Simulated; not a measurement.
# PdC3: one candidate structure, part 2 of 2

Where does PdC3 go from the start given, Cu3Au (L1_2) type (Pm-3m, No. 221)?

DFT PBE, scalar-relativistic, plane waves, PAW. The steps go on from the part before.

### Step 4. Full relaxation

input.yaml

```yaml
crystal:
  lattice:
    - [3.3626332335, 0.0, 0.0]
    - [0.0, 3.3626332335, 0.0]
    - [0.0, 0.0, 3.3626332335]
  atoms:
    - { symbol: Pd, position: [0.0, 0.0, 0.0] }
    - { symbol: C, position: [0.0, 0.5, 0.5] }
    - { symbol: C, position: [0.5, 0.0, 0.5] }
    - { symbol: C, position: [0.5, 0.5, 0.0] }
basis:
  ecutwfc: 420
kpoints:
  mp_grid: { grid: [14, 14, 14] }
hamiltonian:
  xc: pbe
scf:
  occupations: { method: gaussian, width: 0.1 }
output:
  forces: true
  stress: true
  eigenvalues: true
relax:
  adjacent_minimum: "off"
  f_tol: 0.01
  max_steps: 80
  cell: { stress_tol: 0.05 }
```

Command:

```console
$ dft run input.yaml --threads 1 --pin off --max-ram 2560MiB --backend cpu --events-out ev --progress --plain --runs-dir out
```

Log, cut to the lines that bear on the results:

```text
Warning: RAYON_NUM_THREADS=1 ignored (pool sized by the plan → 1); use --threads N
[...]
Pseudopotentials: kind: paw
Pseudopotential: Pd, paw, valence charge 18, recommended cutoff 420 eV (normal), Pd.paw
Pseudopotential: C, paw, valence charge 4, recommended cutoff 420 eV (normal), C.paw
Functional definition: PBE
[...]
Crystal: 4 atoms, lattice volume = 38.022 Å³
Basis set: ecut = 420 eV, 739 PW (Γ), exchange–correlation on 48×48×48 points (8 copies of the dense FFT grid, shifted against one another)
Bands: 19, of which v1, the nominal top of the filled ones, is band 15 counted from 1 (14 counted from 0)
Symmetry: 48 space group operations
Space group: Pm-3m (ITA 221), of the structure as read, at distance tolerance 3.4e-5 Å
k-points: 120 of 2744
[...]
SCF iter   1: F=—  HF=-7712.716889 eV  |F-HF|=—  |Δ(HF+E_count)|=         —  Δρ=1.48e-2  dr2=1.25e-1  ethr=1.77e-3  ⟨swp⟩=5.4  Hψ=9548  notcnv=0
[...]
        0.000000      -0.000000      -0.007283
  P = ⅓ Tr σ = -0.0073 GPa (-0.073 kbar)
--- Band table (eV; the first three rows and the last of 120) ---
  k-point 0: bands = ["-71.5808", "-37.3019", "-37.3019", "-37.3019", "-1.7525", "5.7145", "5.7145", "9.2323", "9.2323", "9.2323", "10.5237", "10.5237", "10.5237", "12.1487", "12.1487", "14.8018", "14.8018", "14.8018", "17.8830"]
[...]
--- Relaxed structure (2 steps of the walk, 2 accepted, 1 SCFs on fresh bases) ---
  F+E_penalty+E_count = -7712.69826661 eV   max|allowed force component| = 2.178e-30 eV/Å   (the final SCF, on the basis selected at the relaxed cell)
  cell:  # Å, volume = 37.9867 Å³
    - [3.361582416043759, 0.0, 0.0]
    - [0.0, 3.361582416043759, -8.024708101613482e-36]
    - [0.0, -8.024708101613482e-36, 3.361582416043759]
  atoms:
    - { symbol: Pd, position: [-3.262705102172328e-38, 6.117572066573116e-38, 3.495755466613209e-39] }
    - { symbol: C, position: [-3.262705102172328e-38, 0.5, 0.5] }
    - { symbol: C, position: [0.5, 5.243633199919726e-39, 0.5] }
    - { symbol: C, position: [0.5, 0.5, 3.4957554666131507e-39] }
```

Wall time 7 s (1 thread of Intel Xeon 6975P-C (Granite Rapids), shared host); peak memory 0.41 GiB.

Relaxation path:

```
step  energy from step 1 (eV/cell)  largest force component (eV/Å)  pressure (GPa)  volume (Å³)
   1                        0.0000                          0.0000           -0.18        38.02
   2                       -0.0001                          0.0000           -0.01        37.99
   3                        0.0000                          0.0000           -0.01        37.99
```

Step 1 is the start. Step 3 repeats the geometry before it on a plane-wave basis chosen anew for that cell, so its energy need not be comparable with the rows above.

|  | before | after | change |
| --- | --- | --- | --- |
| a (Å) | 3.363 | 3.362 | 0.0 % |
| b (Å) | 3.363 | 3.362 | 0.0 % |
| c (Å) | 3.363 | 3.362 | 0.0 % |
| volume (Å³/atom) | 9.51 | 9.50 | -0.1 % |
| shortest distance (Å) | 2.378 | 2.377 | 0.0 % |
| space group (0.01 Å) | Pm-3m | Pm-3m | same |

The run keeps the 48 symmetry operations of the start, so it could not have lowered the symmetry.

### Step 5. Changing settings: starting moments, spin_polarized true

input.yaml

```yaml
crystal:
  lattice:
    - [3.361582416, 0.0, 0.0]
    - [0.0, 3.361582416, 0.0]
    - [0.0, 0.0, 3.361582416]
  atoms:
    - { symbol: Pd, position: [0.0, 0.0, 0.0], spin: 1.0 }
    - { symbol: C, position: [0.0, 0.5, 0.5], spin: -4.0 }
    - { symbol: C, position: [0.5, 0.0, 0.5], spin: -0.5 }
    - { symbol: C, position: [0.5, 0.5, 0.0], spin: 4.0 }
basis:
  ecutwfc: 420
kpoints:
  mp_grid: { grid: [14, 14, 14] }
hamiltonian:
  xc: pbe
scf:
  occupations: { method: gaussian, width: 0.1 }
output:
  forces: true
  eigenvalues: true
  stress: true
magnetization:
  spin_polarized: true
```

Command:

```console
$ dft run input.yaml --threads 1 --pin off --max-ram 2560MiB --backend cpu --events-out ev --progress --plain --runs-dir out
```

Log, cut to the lines that bear on the results:

```text
Warning: RAYON_NUM_THREADS=1 ignored (pool sized by the plan → 1); use --threads N
[...]
[... 4 set-up lines as earlier in the session ...]
[...]
Crystal: 4 atoms, lattice volume = 37.987 Å³
Basis set: ecut = 420 eV, 739 PW (Γ), exchange–correlation on 48×48×48 points (8 copies of the dense FFT grid, shifted against one another)
Bands: 24, of which v1, the nominal top of the filled ones, is band 15 counted from 1 (14 counted from 0)
Symmetry: 8 space group operations
Space group: Pmmm (ITA 47), of the structure as read, at distance tolerance 3.4e-5 Å
Magnetic group: BNS 47.249 (UNI 347), of the structure as read, at distance tolerance 3.4e-5 Å
k-points: 512 of 2744
[...]
Starting moments: Σ|m| = 9.5 μB on 4 of 4 sites
[...]
WARN: the starting moments were not kept: the SCF closed with an absolute magnetisation of 5.4e-6 μB, where they sum to 9.5 μB in size (4 sites). That is at most 0.1 of that sum. Measured as dr2_m measures the in/out step, that magnetisation stands 6.0e-12 eV from none, at or under the [...]
SCF converged after 20 iterations
Magnetization: 0.0000 μB (15.0000 up, 15.0000 down)
Absolute magnetization: 0.0000 μB (∫|ρ↑−ρ↓|, with the PAW one-centre terms)
Spin contamination: 0.0000 ħ² per cell (⟨S²⟩ above its minimum at these occupations)
Per-site moments (μB) at R_I (Å): [(3.3078823252619657e-7, 0.9805115602718114), (1.552500354138874e-6, 0.9805115602718114), (-1.8319942547233339e-6, 0.9805115602718114), (4.226982956206307e-7, 0.9805115602718114)]
Free energy (F): -7712.698267 eV
[...]
E sigma→0 (E₀):  -7712.693725 eV
Entropy (-TS):   -0.009084 eV (-2.271 meV/atom)
Fermi energy:    13.664094 eV
[...]
--- Forces (eV/Å), atoms counted from 1 ---
  atom   1  Pd    -0.00000000     0.00000000     0.00000000
  atom   2  C      0.00000000     0.00000000     0.00000000
  atom   3  C      0.00000000     0.00000000     0.00000000
  atom   4  C      0.00000000     0.00000000     0.00000000
[...]
--- Stress (GPa, compression-positive) ---
       -0.007191       0.000000       0.000000
        0.000000      -0.007262       0.000000
        0.000000       0.000000      -0.007225
  P = ⅓ Tr σ = -0.0072 GPa (-0.072 kbar)
--- Band table (eV; the first three rows and the last of 1024) ---
[... band rows left out ...]
[...]
```

It took 40 s on 1 thread of Intel Xeon 6975P-C (Granite Rapids), shared host; peak memory 0.9 GiB.

| run | ending | energy change | pressure (GPa) | gap (eV) | force (eV/Å) | cycles | time |
| --- | --- | --- | --- | --- | --- | --- | --- |
| step 4 | converged | 0 | 0.0 | 0.00 | 0.00 | - | 7 s |
| variant | converged | 0.0 meV/atom | 0.0 | 0.00 | 0.00 | 20 | 40 s |

With the changed spin polarisation the energy stays within 0.5 meV/atom: no moment survives, so both runs end on the same non-magnetic state.

### Step 6. Results

What follows sums up all 2 parts. Changes of volume or cell count from the first structure of part 1.

Formation energies count from the elements, computed with the same settings in runs not shown here.

```
                          quantity                                                                      value
                              cell  a = 3.362 Å, b = 3.362 Å, c = 3.362 Å, α = 90.00°, β = 90.00°, γ = 90.00°
                       space group                                                            Pm-3m (No. 221)
                            volume                                                               9.50 Å³/atom
                   gap on the mesh                                                               none (metal)
formation energy from the elements                                                             +3.248 eV/atom
```

**Reading.** The space group stayed Pm-3m, and from the first guess the volume went from 9.03 to 9.50 Å³/atom. The formation energy of +3.25 eV/atom is positive, so the elements lie lower than this structure; another structure of the compound can lie lower.
